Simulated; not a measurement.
Crystal: HfGe.

```xyz
2
Lattice="3.9335 0.0000 0.0000 -1.9668 3.4065 0.0000 0.0000 0.0000 3.5096" Properties=species:S:1:pos:R:3 pbc="T T T"
Hf    0.0000    0.0000    1.7548
Ge    0.0000    2.2710    1.7548
```

The cell was built by a generator and needn't be a form met in nature.

```yaml
Program: an electronic-structure code
Task: relaxation of cell and atoms
Functional: B3LYP
Potentials_or_basis: built-in PAW
Cutoff: "420 eV (not typed: the program's choice for these potentials)"
k_mesh: 4 × 4 × 4
Occupations: fermi-dirac, width 0.05 eV
Spin: no spin polarisation
```

At the start: volume 23.51 Å³/atom.

Task: How do energy, volume and symmetry change on relaxing?

Result: It ends after 11 steps and the volume is 30.53 Å³/atom (+29.8 %); space group P-6m2 (No. 187, to 0.05 Å).

Step by step:
```tsv
step	energy change (eV)	largest force (eV/Å)	volume (Å³)
1	0.0000	0.0000	47.03
2	-1.5399	0.0000	51.13
3	-2.3879	0.0000	55.10
4	-2.7371	0.0000	59.73
5	-2.7661	0.0000	60.53
6	-2.7672	0.0000	60.01
7	-2.7672	0.0000	59.98
8	-2.8111	0.0000	59.98
9	-2.8158	0.0000	60.85
10	-2.8159	0.0000	61.06
11	-2.8162	0.0000	61.06
```

Final structure:
```
Hf Ge
1.0
     4.61019    0.00000    0.00000
    -2.30509    3.99254    0.00000
     0.00000    0.00000    3.31745
Hf Ge
1 1
Direct
  0.00000 0.00000 0.50000
  0.33333 0.66667 0.50000
```

Caveat: the k mesh is coarse (spacing up to 0.46 Å⁻¹), so the values aren't converged, least of all with exact exchange; the volume moved by over 15 %; the plane-wave basis is chosen anew once the cell has moved, so the energies of steps on either side of that aren't comparable; the PAW data sets come from PBE, with cores solved anew for the run's functional, which leaves a small shift of forces and pressure.

The B3LYP cell relaxation behind this (2 atoms in its input) took 2.6 min of wall time on one NVIDIA H100 GPU, with 2 threads of AMD EPYC 7R13 (Zen 3). The host was shared, so the time is rough. The program was a development build.
